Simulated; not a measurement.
# Mg3Zn2S5: from a guess to a relaxed structure, part 2 of 2

Aim: relax a trial structure of Mg3Zn2S5 and see where it ends.

DFT PBE, scalar-relativistic, plane waves, PAW.

### Step 4. Full relaxation

The end of the coarse run is made exact in the group found at a tolerance of 0.06 Å and reduced to its primitive cell.

File input.yaml:

```yaml
crystal:
  lattice:
    - [-1.8348077942, 1.8348077942, 12.9764033951]
    - [1.8348077942, -1.8348077942, 12.9764033951]
    - [1.8348077942, 1.8348077942, -12.9764033951]
  atoms:
    - { symbol: Mg, position: [0.199238666, 0.199238666, 0.0] }
    - { symbol: Mg, position: [0.800761334, 0.800761334, 0.0] }
    - { symbol: Mg, position: [0.0, 0.0, 0.0] }
    - { symbol: Zn, position: [0.5995351239, 0.5995351239, 0.0] }
    - { symbol: Zn, position: [0.4004648761, 0.4004648761, 0.0] }
    - { symbol: S, position: [0.6988292743, 0.6988292743, 0.0] }
    - { symbol: S, position: [0.3011707257, 0.3011707257, 0.0] }
    - { symbol: S, position: [0.9003599038, 0.9003599038, 0.0] }
    - { symbol: S, position: [0.5, 0.5, 0.0] }
    - { symbol: S, position: [0.0996400962, 0.0996400962, 0.0] }
basis:
  ecutwfc: 420
kpoints:
  mp_grid: { grid: [10, 10, 10] }
hamiltonian:
  xc: pbe
scf:
  occupations: { method: gaussian, width: 0.02 }
output:
  forces: true
  stress: true
  eigenvalues: true
  write_density: true
  write_potential: true
  elf: true
  volumetric_format: npy
relax:
  adjacent_minimum: "off"
  f_tol: 0.01
  max_steps: 80
  cell: { stress_tol: 0.05 }
```

Started as:

```sh
dft run input.yaml --threads 4 --pin off --max-ram 8192MiB --backend cpu --events-out ev --progress --plain --runs-dir out
```

The program printed:

```text
Warning: RAYON_NUM_THREADS=4 ignored (pool sized by the plan → 4); use --threads N
basis.fft_grid_basis auto: the FFT boxes are laid along the combinations [[1, -1, 0], [0, 1, 0], [1, 0, 1]] of the cell's own vectors, 5.190, 13.233 and 3.670 Å long. The dense box has 36×90×25 points. Along the cell's own vectors, as sized, it would have 90×90×90, 9.00 times as many. Of the 16 symmetry operations that the crystal satisfies within crystal.symmetry.tolerance (time reversal apart; of a slab, those that keep its plane) the dense box along the cell's own vectors carries 16, and the one as laid loses 14 of those. basis.fft_grid_basis: typed keeps the cell's own vectors: state it where this run's energies or levels are differenced outside the engine with another run's, or held beside a run that keeps those vectors. Those combinations have planes normal to reciprocal vector 3, as the cell's own vectors have. Each planar average written beside output.write_density, output.write_potential has a row for each plane of the box: 25. The volumetric files lie along those combinations, not along the cell's own vectors: a cube or XSF file states them, and fields.json those of NumPy files.
Engine: dft, x86_64-unknown-linux-gnu
Pseudopotentials: kind: paw
Pseudopotential: Mg, paw, valence charge 10, recommended cutoff 420 eV (normal), Mg.paw
Pseudopotential: Zn, paw, valence charge 12, recommended cutoff 420 eV (normal), Zn.paw
Pseudopotential: S, paw, valence charge 6, recommended cutoff 420 eV (normal), S.paw
Functional definition: PBE
  parameter kappa = 0.804
  parameter beta = 0.06672455060314922
  exchange = pbe_x(kappa = kappa, mu = beta*pi^2/3)
  correlation = pbe_c(beta = beta)
Crystal: 10 atoms, lattice volume = 174.741 Å³
Basis set: ecut = 420 eV, 3431 PW (Γ), FFT grids on a1−a2, a2, a1+a3, exchange–correlation on 72×180×50 points (8 copies of the dense FFT grid, shifted against one another)
Bands: 52, of which v1, the nominal top of the filled ones, is band 42 counted from 1 (41 counted from 0)
Symmetry: 16 space group operations
Space group: I4/mmm (ITA 139), of the structure as read, at distance tolerance 5.6e-5 Å
k-points: 102 of 1000
Non-local potential: Mg, projectors of the file, l = 0: 3, l = 1: 2, l = 2: 1
Non-local potential: Zn, projectors of the file, l = 0: 2, l = 1: 2, l = 2: 3, l = 3: 1
Non-local potential: S, projectors of the file, l = 0: 2, l = 1: 2, l = 2: 2
PAW form: soft (Blöchl's): semilocal exchange-correlation on the pseudo side does not see the compensation charge
PAW one-centre angular grid: Mg, 110 points (default); XC on 64 Gauss nodes
PAW one-centre angular grid: Zn, 590 points (default); XC on 64 Gauss nodes
PAW one-centre angular grid: S, 110 points (default); XC on 64 Gauss nodes
Initial density: superposition of atomic densities (neutral atoms: chi_scale 0, normalization atom), corrected by the library's trained network
Initial wavefunctions: pseudopotential atomic-orbital guess
Functional: x = pbe(κ = 0.804, μ = 0.2195149727645171), c = pbe(β = 0.06672455060314922)
SCF iter   1: F=—  HF=-16930.363439 eV  |F-HF|=—  |Δ(HF+E_count)|=         —  Δρ=1.23e-3  dr2=2.01e-2  ethr=1.77e-3  ⟨swp⟩=9.6  Hψ=25020  notcnv=0  defer=28
preconditioner: auto → Resta (q_TF=auto, 2.415 Å⁻¹)  ε∞=5.4  [insulator: Δε(μ)=0.626 eV  Ē_g=10.339 eV  σ=0.020 eV  W_gap=1.00  n_scr=40 (ndim 8)  ℏωp=21.8 eV  f_vac=0.000  D(μ)=0.00/eV (n_scr^D=0)  ε∞_Penn≈5.4]
SCF iter   2: F=—  HF=-16930.357865 eV  |F-HF|=—  |Δ(HF+E_count)|=   5.57e-3  Δρ=7.74e-4  dr2=3.72e-3  ethr=2.39e-5  ⟨swp⟩=2.6  Hψ=8755  notcnv=0  defer=423
SCF iter   3: F=—  HF=-16930.357188 eV  |F-HF|=—  |Δ(HF+E_count)|=   6.76e-4  Δρ=4.50e-4  dr2=6.19e-4  ethr=4.43e-6  ⟨swp⟩=2.0  Hψ=7902  notcnv=0  defer=423
SCF iter   4: F=—  HF=-16930.356993 eV  |F-HF|=—  |Δ(HF+E_count)|=   1.95e-4  Δρ=2.55e-4  dr2=1.06e-4  ethr=7.36e-7  ⟨swp⟩=2.0  Hψ=7522  notcnv=0  defer=423
SCF iter   5: F=—  HF=-16930.356958 eV  |F-HF|=—  |Δ(HF+E_count)|=   3.47e-5  Δρ=5.54e-5  dr2=7.24e-6  ethr=1.26e-7  ⟨swp⟩=2.0  Hψ=7643  notcnv=0  defer=423
SCF iter   6: F=—  HF=-16930.357237 eV  |F-HF|=—  |Δ(HF+E_count)|=   2.79e-4  Δρ=1.70e-5  dr2=5.61e-7  ethr=8.62e-9  ⟨swp⟩=2.5  Hψ=9050  notcnv=0  defer=423
SCF iter   7: F=-16930.357237 eV  HF=-16930.357237 eV  |F-HF|=1.40e-8  |Δ(HF+E_count)|=   1.75e-7  Δρ=4.65e-6  dr2=3.17e-8  ethr=1.19e-10  ⟨swp⟩=15.0  Hψ=38186  notcnv=0
SCF 1 converged in 7 iterations: F = -16930.357237 eV  dr2 = 3.17e-8
relax step   1: F+E_penalty+E_count = -16930.35723707 eV  Δ(F+E_penalty+E_count) = +0.000e0 eV  max|allowed force component| = 2.540e-2 eV/Å  Δτ_max = 0.0000 Å  P = -0.342 GPa  Ω = 174.741 Å³  (7 SCF iters, dr2 threshold 1.00e-7 eV, accepted)
Crystal: 10 atoms, lattice volume = 174.067 Å³
Basis set: ecut = 420 eV, 3415 PW (Γ), FFT grids on a1−a2, a2, a1+a3, exchange–correlation on 72×180×50 points (8 copies of the dense FFT grid, shifted against one another)
Initial density: handed on by an earlier stage of this run
Initial wavefunctions: those handed on with the density
iter 1 solved again at ethr=9.82e-8 eV; its pass at ethr=3.10e-3 eV (dr2=8.25e-5 eV) is discarded
SCF iter   1: F=—  HF=-16930.357950 eV  |F-HF|=—  |Δ(HF+E_count)|=         —  Δρ=1.87e-4  dr2=8.30e-5  ethr=9.82e-8  ⟨swp⟩=2.9  Hψ=20842  notcnv=0
preconditioner: auto → Resta (q_TF=auto, 2.416 Å⁻¹)  ε∞=5.4  [insulator: Δε(μ)=0.650 eV  Ē_g=10.386 eV  σ=0.020 eV  W_gap=1.00  n_scr=40 (ndim 8)  ℏωp=21.8 eV  f_vac=0.000  D(μ)=0.00/eV (n_scr^D=0)  ε∞_Penn≈5.4]
SCF iter   2: F=—  HF=-16930.358307 eV  |F-HF|=—  |Δ(HF+E_count)|=   3.56e-4  Δρ=1.06e-4  dr2=2.67e-5  ethr=9.82e-8  ⟨swp⟩=2.6  Hψ=9058  notcnv=0
SCF iter   3: F=—  HF=-16930.358300 eV  |F-HF|=—  |Δ(HF+E_count)|=   6.65e-6  Δρ=1.88e-5  dr2=1.04e-6  ethr=3.18e-8  ⟨swp⟩=2.0  Hψ=9282  notcnv=0
SCF iter   4: F=-16930.358300 eV  HF=-16930.358300 eV  |F-HF|=8.43e-9  |Δ(HF+E_count)|=   5.51e-8  Δρ=4.72e-6  dr2=3.79e-8  ethr=3.61e-10  ⟨swp⟩=11.7  Hψ=40986  notcnv=0
SCF 2 converged in 4 iterations: F = -16930.358300 eV  dr2 = 3.79e-8
relax step   2: F+E_penalty+E_count = -16930.35830014 eV  Δ(F+E_penalty+E_count) = -1.063e-3 eV  max|allowed force component| = 1.227e-2 eV/Å  Δτ_max = 0.0025 Å  P = -0.039 GPa  Ω = 174.067 Å³  energy of the carried Pulay correction = +1.384e-4 eV  (4 SCF iters, dr2 threshold 3.03e-7 eV, accepted)
Crystal: 10 atoms, lattice volume = 173.973 Å³
Basis set: ecut = 420 eV, 3375 PW (Γ), FFT grids on a1−a2, a2, a1+a3, exchange–correlation on 72×180×50 points (8 copies of the dense FFT grid, shifted against one another)
iter 1 solved again at ethr=5.69e-8 eV; its pass at ethr=3.10e-3 eV (dr2=4.78e-5 eV) is discarded
SCF iter   1: F=—  HF=-16930.358129 eV  |F-HF|=—  |Δ(HF+E_count)|=         —  Δρ=1.27e-4  dr2=4.90e-5  ethr=5.69e-8  ⟨swp⟩=2.4  Hψ=17567  notcnv=0
preconditioner: auto → Resta (q_TF=auto, 2.417 Å⁻¹)  ε∞=5.4  [insulator: Δε(μ)=0.650 eV  Ē_g=10.389 eV  σ=0.020 eV  W_gap=1.00  n_scr=40 (ndim 8)  ℏωp=21.8 eV  f_vac=0.000  D(μ)=0.00/eV (n_scr^D=0)  ε∞_Penn≈5.4]
SCF iter   2: F=—  HF=-16930.358486 eV  |F-HF|=—  |Δ(HF+E_count)|=   3.56e-4  Δρ=6.38e-5  dr2=9.47e-6  ethr=5.69e-8  ⟨swp⟩=2.1  Hψ=8801  notcnv=0
SCF iter   3: F=—  HF=-16930.358487 eV  |F-HF|=—  |Δ(HF+E_count)|=   1.22e-6  Δρ=1.13e-5  dr2=2.46e-7  ethr=1.13e-8  ⟨swp⟩=2.0  Hψ=9240  notcnv=0
SCF iter   4: F=—  HF=-16930.358371 eV  |F-HF|=—  |Δ(HF+E_count)|=   1.16e-4  Δρ=5.93e-6  dr2=4.65e-8  ethr=2.93e-10  ⟨swp⟩=2.0  Hψ=9268  notcnv=0
SCF iter   5: F=—  HF=-16930.358371 eV  |F-HF|=—  |Δ(HF+E_count)|=   1.74e-8  Δρ=2.80e-6  dr2=9.37e-9  ethr=1.12e-11  ⟨swp⟩=9.0  Hψ=31270  notcnv=0
SCF iter   6: F=-16930.358371 eV  HF=-16930.358371 eV  |F-HF|=2.07e-10  |Δ(HF+E_count)|=   3.47e-9  Δρ=7.64e-7  dr2=1.14e-9  ethr=1.12e-11  ⟨swp⟩=6.7  Hψ=26183  notcnv=0
SCF 3 converged in 6 iterations: F = -16930.358371 eV  dr2 = 1.14e-9
relax step   3: F+E_penalty+E_count = -16930.35837143 eV  Δ(F+E_penalty+E_count) = -7.128e-5 eV  max|allowed force component| = 3.850e-3 eV/Å  Δτ_max = 0.0021 Å  P = +0.006 GPa  Ω = 173.973 Å³  energy of the carried Pulay correction = +1.578e-4 eV  (6 SCF iters, dr2 threshold 9.41e-9 eV, accepted)
Initial wavefunctions: pseudopotential atomic-orbital guess (no wavefunctions were taken with the density)
iter 1 solved again at ethr=6.26e-8 eV; its pass at ethr=3.10e-3 eV (dr2=5.26e-5 eV) is discarded
SCF iter   1: F=—  HF=-16930.357964 eV  |F-HF|=—  |Δ(HF+E_count)|=         —  Δρ=6.37e-6  dr2=3.62e-8  ethr=6.26e-8  ⟨swp⟩=3.5  Hψ=39299  notcnv=0
preconditioner: auto → Resta (q_TF=auto, 2.417 Å⁻¹)  ε∞=5.4  [insulator: Δε(μ)=0.649 eV  Ē_g=10.389 eV  σ=0.020 eV  W_gap=1.00  n_scr=40 (ndim 8)  ℏωp=21.8 eV  f_vac=0.000  D(μ)=0.00/eV (n_scr^D=0)  ε∞_Penn≈5.4]
SCF iter   2: F=—  HF=-16930.358219 eV  |F-HF|=—  |Δ(HF+E_count)|=   2.55e-4  Δρ=7.00e-6  dr2=4.65e-8  ethr=4.31e-11  ⟨swp⟩=3.0  Hψ=13032  notcnv=0
SCF iter   3: F=—  HF=-16930.358219 eV  |F-HF|=—  |Δ(HF+E_count)|=   2.49e-9  Δρ=1.94e-6  dr2=3.28e-9  ethr=4.31e-11  ⟨swp⟩=2.0  Hψ=7139  notcnv=0
SCF iter   4: F=—  HF=-16930.358219 eV  |F-HF|=—  |Δ(HF+E_count)|=  7.64e-11  Δρ=6.34e-7  dr2=6.67e-10  ethr=3.91e-12  ⟨swp⟩=2.1  Hψ=9015  notcnv=0
SCF iter   5: F=-16930.358219 eV  HF=-16930.358219 eV  |F-HF|=2.55e-11  |Δ(HF+E_count)|=  2.26e-10  Δρ=1.79e-7  dr2=4.15e-11  ethr=1.00e-12  ⟨swp⟩=5.3  Hψ=27444  notcnv=0
SCF 4 converged in 5 iterations: F = -16930.358219 eV  dr2 = 4.15e-11
relax step   4: F+E_penalty+E_count = -16930.35821888 eV  Δ(F+E_penalty+E_count) = +1.525e-4 eV  max|allowed force component| = 3.842e-3 eV/Å  Δτ_max = 0.0000 Å  P = +0.006 GPa  Ω = 173.973 Å³  stress off target by 6.63e-3 GPa  SCF on the basis re-selected at this cell (its energy is not comparable with the rows above)  (5 SCF iters)
basis re-selected at this cell: Δ(F+E_penalty+E_count) = +1.525e-4 eV, ΔP = +0.000 GPa vs the last step (what re-selecting the basis moved, of the pressure what is left beyond the Pulay correction that the steps carried, after the strain that the cell walked since its last selection, with what the two solves' SCF thresholds leave and, on support functions, any second-order correction that the steps lacked; it is no measure of the basis error at this ecutwfc). This SCF's stress stands 6.63e-3 GPa from its target on what of the cell is left free (relax.cell.stress_tol is 5.00e-2 GPa) and its largest allowed force component is 3.84e-3 eV/Å (relax.f_tol is 1.00e-2 eV/Å): within both
SCF converged after 5 iterations
Free energy (F): -16930.358219 eV
Harris-Foulkes:  -16930.358219 eV  (|F-HF|=2.55e-11)
Internal energy: -16930.358219 eV  (E = F + TS)
E sigma→0 (E₀):  -16930.358219 eV
Fermi energy:    7.332503 eV
--- Per-component energies (eV) ---
  E_band       = -922.265444
  E_kinetic    = 1030.239700
  E_local      = -8732.833737  (includes V_loc(G=0)·N_el)
  E_nonlocal   = 1661.991967
  E_hartree    = 3346.190784
  E_xc         = -849.672908
  E_vxc        = -657.303055  (∫ρ·V_xc dr)
  E_paw        = -7542.631001  (= ΣΔE_a)
  E_vpaw       = -916.740945  (= ΣTr[D̂ρ^β])
  E_aug_tail   = -0.000727  (compensation charges beyond the density's cutoff)
  E_ewald      = -5843.642296
  E_smearing   = -0.000000  (= −TS)
  E_closure    = -0.000000  (closes the sum)
  Σ components = -16930.358219   (vs F -16930.358219, Δ=0.00e0)
--- Forces (eV/Å), atoms counted from 1 ---
  atom   1  Mg     0.00000000     0.00000000    -0.00384224
  atom   2  Mg     0.00000000    -0.00000000     0.00384224
  atom   3  Mg    -0.00000000    -0.00000000     0.00000000
  atom   4  Zn     0.00000000    -0.00000000     0.00350071
  atom   5  Zn     0.00000000     0.00000000    -0.00350071
  atom   6  S      0.00000000     0.00000000    -0.00174930
  atom   7  S      0.00000000    -0.00000000     0.00174930
  atom   8  S     -0.00000000    -0.00000000    -0.00080748
  atom   9  S      0.00000000     0.00000000     0.00000000
  atom  10  S     -0.00000000     0.00000000     0.00080748
  max |Σ_I F_I| component: 1.30e-18 eV/Å
--- Stress (GPa, compression-positive) ---
        0.006634       0.000000       0.000000
        0.000000       0.006634      -0.000000
        0.000000       0.000000       0.005301
  P = ⅓ Tr σ = 0.0062 GPa (0.062 kbar)
--- Band table (eV; the first three rows and the last of 102) ---
  k-point 0: bands = ["-67.9815", "-67.9814", "-67.8549", "-34.7397", "-34.7369", "-34.7340", "-34.7340", "-34.7329", "-34.7329", "-34.6093", "-34.6084", "-34.6084", "-6.0882", "-5.6450", "-5.4833", "-4.5766", "-4.5710", "0.8263", "0.9152", "0.9161", "0.9944", "1.0039", "1.0040", "1.0487", "1.0487", "1.0607", "1.0607", "2.8377", "2.9488", "4.7460", "4.8044", "5.0907", "5.0907", "5.1356", "5.1356", "5.9816", "5.9816", "6.1058", "6.1058", "6.7114", "6.7224", "6.7224", "8.0064", "8.9782", "10.4391", "11.5271", "11.5848", "11.9834", "12.1883", "12.9921", "13.8030", "14.0456"]
  k-point 1: bands = ["-67.9815", "-67.9813", "-67.8549", "-34.7395", "-34.7371", "-34.7344", "-34.7341", "-34.7333", "-34.7332", "-34.6093", "-34.6087", "-34.6087", "-5.9505", "-5.5223", "-5.3737", "-4.5314", "-4.5238", "0.8290", "0.9230", "0.9245", "0.9333", "0.9461", "0.9914", "1.0331", "1.0399", "1.0402", "1.0535", "2.8833", "2.9003", "3.9811", "4.3114", "4.7616", "4.7868", "4.9817", "5.0354", "5.7111", "5.8089", "5.9461", "6.3841", "6.5114", "6.5157", "6.6337", "8.9934", "9.6432", "11.2169", "11.9776", "12.2670", "12.6242", "12.6316", "13.4065", "13.4913", "14.0038"]
  k-point 2: bands = ["-67.9814", "-67.9813", "-67.8549", "-34.7392", "-34.7375", "-34.7352", "-34.7345", "-34.7344", "-34.7339", "-34.6096", "-34.6095", "-34.6092", "-5.5689", "-5.1950", "-5.0781", "-4.4323", "-4.4243", "0.7772", "0.7837", "0.8770", "0.9510", "0.9535", "0.9565", "0.9831", "1.0158", "1.0340", "1.0606", "2.8402", "2.8995", "3.3365", "3.6791", "4.0469", "4.0511", "4.7917", "4.9062", "4.9863", "5.0987", "5.1772", "6.0328", "6.0402", "6.4701", "7.0077", "10.5260", "11.0687", "12.1143", "12.7432", "12.7494", "13.1509", "13.3817", "13.6718", "13.8942", "13.9668"]
  k-point 101: bands = ["-67.9815", "-67.9814", "-67.8549", "-34.7397", "-34.7369", "-34.7340", "-34.7340", "-34.7329", "-34.7329", "-34.6093", "-34.6084", "-34.6084", "-5.9765", "-5.9274", "-5.0707", "-5.0062", "-4.3837", "0.7528", "0.9152", "0.9161", "1.0039", "1.0040", "1.0482", "1.0482", "1.0611", "1.0611", "1.1256", "2.4416", "3.6626", "3.8542", "4.9769", "4.9769", "5.4012", "5.4012", "5.6134", "5.6134", "5.8571", "5.9757", "6.5033", "6.5033", "6.5404", "6.5404", "8.1182", "9.3399", "10.6532", "11.2396", "11.2879", "11.5388", "12.1586", "12.6962", "14.6187", "14.9361"]
--- Relaxed structure (3 steps of the walk, 3 accepted, 1 SCFs on fresh bases) ---
  F+E_penalty+E_count = -16930.35821888 eV   max|allowed force component| = 3.842e-3 eV/Å   (the final SCF, on the basis selected at the relaxed cell)
  cell:  # Å, volume = 173.9730 Å³
    - [-1.8319646417604936, 1.8319646417604936, 12.959481774494979]
    - [1.8319646417604936, -1.8319646417604936, 12.959481774494979]
    - [1.8319646417604936, 1.8319646417604936, -12.959481774494979]
  atoms:
    - { symbol: Mg, position: [0.19906009048759712, 0.19906009048759712, -2.072861222415803e-34] }
    - { symbol: Mg, position: [0.8009399095124031, 0.8009399095124031, -2.3968923747500407e-34] }
    - { symbol: Mg, position: [2.1932353797271105e-21, 2.1932353797282424e-21, 1.1115791708546673e-33] }
    - { symbol: Zn, position: [0.5995438517679185, 0.5995438517679185, 1.1680334193118438e-34] }
    - { symbol: Zn, position: [0.4004561482320815, 0.4004561482320815, 1.2688856546862192e-34] }
    - { symbol: S, position: [0.6987557321869744, 0.6987557321869744, -1.2253408630479067e-33] }
    - { symbol: S, position: [0.3012442678130256, 0.3012442678130256, -1.216404315224027e-33] }
    - { symbol: S, position: [0.9003822702479538, 0.9003822702479538, 1.2423892428888812e-33] }
    - { symbol: S, position: [0.5, 0.5, -1.1120526933462961e-33] }
    - { symbol: S, position: [0.09961772975204627, 0.09961772975204627, 1.2520495774277175e-33] }
```

Run time: 2.3 min. Hardware: 4 threads of Intel Xeon at 2.50GHz (Skylake/Cascade Lake), shared host; peak memory 1 GiB.

Step by step:

```csv
step,E - E(step 1) (eV/cell),largest force component (eV/Å),pressure (GPa),volume (Å³)
1,0.0000,0.0254,-0.34,174.74
2,-0.0011,0.0123,-0.04,174.07
3,-0.0011,0.0039,0.01,173.97
4,-0.0010,0.0038,0.01,173.97
```

Step 1 is the start. Step 4 repeats the geometry before it on a plane-wave basis chosen anew for that cell, so its energy need not be comparable with the rows above.

Lengths and angles in the start's conventional setting:

|  | before | after | change |
| --- | --- | --- | --- |
| a (Å) | 3.670 | 3.664 | -0.2 % |
| b (Å) | 3.670 | 3.664 | -0.2 % |
| c (Å) | 25.953 | 25.919 | -0.1 % |
| volume (Å³/atom) | 17.47 | 17.40 | -0.4 % |
| shortest distance (Å) | 2.577 | 2.571 | -0.2 % |
| space group (0.01 Å) | I4/mmm | I4/mmm | same |

Forces and stress were held to the start's 16 operations: a distortion of lower symmetry was not tested.

The maps below are laid out on this run's own conventional cell (a, b, c = 3.664, 3.664, 25.919 Å).

Density in a lattice plane of the grid's cell (edges 3.66 and 25.92 Å, at 0.000 of the third edge), which holds Mg and Zn and S.

Values in e/Å³, 12 rows by 6 columns:
```
 1.03  0.96  0.21  0.07  0.21  0.96
 0.20  0.10  0.06  0.05  0.06  0.10
 0.24  0.16  0.06  0.04  0.06  0.16
 0.84  0.48  0.12  0.05  0.12  0.48
 7.69  0.87  0.12  0.07  0.12  0.87
-0.04  1.15  0.29  0.09  0.29  1.15
 7.69  0.87  0.12  0.07  0.12  0.87
 0.84  0.48  0.12  0.05  0.12  0.48
 0.24  0.16  0.06  0.04  0.06  0.16
 0.20  0.10  0.06  0.05  0.06  0.10
 1.03  0.96  0.21  0.07  0.21  0.96
31.42  1.53  0.09  0.09  0.09  1.53
```
Columns run along the first of these edges and rows up along the second, over one cell in 6 and 12 even steps from the bottom left corner. Atoms in the plane (fractional): Mg at (0.00, 0.20), Mg at (0.00, 0.80), Mg at (0.00, 0.00), Zn at (0.00, 0.60), Zn at (0.00, 0.40), S at (0.00, 0.70), S at (0.00, 0.30), S at (0.00, 0.90), S at (0.00, 0.50), S at (0.00, 0.10).

ELF in the same plane.

Ten even steps from ' ' (0.00) to '@' (0.80):
```
%%**..  ..**
  @@##..##@@
%%**..  ..**
::==....  ==
%%**..  ..**
  @@@@..@@@@
**==..  ..==
    ......  
++==..  ..==
  @@@@..@@@@
++==..  ..==
    ......  
**==..  ..==
  @@@@..@@@@
%%**..  ..**
::==  ....==
%%**..  ..**
  @@##..##@@
%%**..  ..**
::==  ..  ==
```
Columns run along the first of these edges and rows up along the second, over one cell in 6 and 20 even steps from the bottom left corner. Atoms in the plane (fractional): Mg at (0.00, 0.20), Mg at (0.00, 0.80), Mg at (0.00, 0.00), Zn at (0.00, 0.60), Zn at (0.00, 0.40), S at (0.00, 0.70), S at (0.00, 0.30), S at (0.00, 0.90), S at (0.00, 0.50), S at (0.00, 0.10).

Both are smooth fields of the valence electrons: close to the nuclei they are not physical.

Outside the cores ELF peaks at 0.90 in the shell around S, 0.8 Å from S; 0.90 on the S–Mg line, 1.0 Å from S.

### Step 5. Variant: xc_grid 1, mixing.algorithm msr1, mixing.beta 0.9, mixing.ndim 4

Edit input.yaml of step 4 so:

```diff
@@ -18,2 +18,3 @@
   ecutwfc: 420
+  xc_grid: 1
 kpoints:
@@ -24,10 +25,7 @@
   occupations: { method: gaussian, width: 0.02 }
+  mixing: { algorithm: msr1, beta: 0.9, ndim: 4 }
 output:
   forces: true
+  eigenvalues: true
   stress: true
-  eigenvalues: true
-  write_density: true
-  write_potential: true
-  elf: true
-  volumetric_format: npy
 relax:
```

Started as:

```sh
dft run input.yaml --threads 4 --pin off --max-ram 8192MiB --backend cpu --events-out ev --progress --plain --runs-dir out
```

The program printed, shortened:

```text
Warning: RAYON_NUM_THREADS=4 ignored (pool sized by the plan → 4); use --threads N
[...]
[... 5 set-up lines as earlier in the session ...]
[...]
Crystal: 10 atoms, lattice volume = 174.741 Å³
[...]
    - { symbol: Zn, position: [0.4004558570510642, 0.4004558570510642, -1.103489509769354e-34] }
    - { symbol: S, position: [0.6987593556932535, 0.6987593556932535, -1.3230379589892232e-33] }
    - { symbol: S, position: [0.30124064430674613, 0.30124064430674613, -1.2852895415755054e-33] }
    - { symbol: S, position: [0.900387156211848, 0.900387156211848, 1.1291353398847275e-33] }
    - { symbol: S, position: [0.49999999999999994, 0.49999999999999994, -1.2973983439090523e-33] }
    - { symbol: S, position: [0.09961284378815193, 0.09961284378815193, 1.2303955607050377e-33] }
```

It took 1.9 min on 4 threads of Intel Xeon at 2.50GHz (Skylake/Cascade Lake), shared host; peak memory 1 GiB.

| run | ending | energy change | pressure (GPa) | gap (eV) | force (eV/Å) | cycles | time |
| --- | --- | --- | --- | --- | --- | --- | --- |
| step 4 | converged | 0 | 0.0 | 0.65 | 0.00 | - | 2.3 min |
| variant | converged | 0.0 meV/atom | 0.0 | 0.65 | 0.00 | - | 1.9 min |

Changing the numerical grids and mixing hardly moves the energy: 0.0 meV/atom.

### Step 6. Outcome

What follows sums up all 2 parts. Changes of volume or cell count from the first structure of part 1.

| quantity | value |
| --- | --- |
| symmetry at the end (tolerance 0.02 Å) | space group I4/mmm (No. 139) |
| conventional cell | a = 3.664 Å, b = 3.664 Å, c = 25.919 Å, α = 90.00°, β = 90.00°, γ = 90.00° |
| volume | 17.40 Å³/atom |
| energy over the elements | -1.06 eV/atom |
| gap on the mesh | 0.65 eV |

What this shows: The space group I4/mmm (No. 139) is kept, and the volume per atom shrinks by 12.3 % from the first guess. It lies below the elements, which doesn't yet make it stable: competing phases were not computed in this session. No finished test with a distortion of lower symmetry is shown, so the end may be a saddle point.
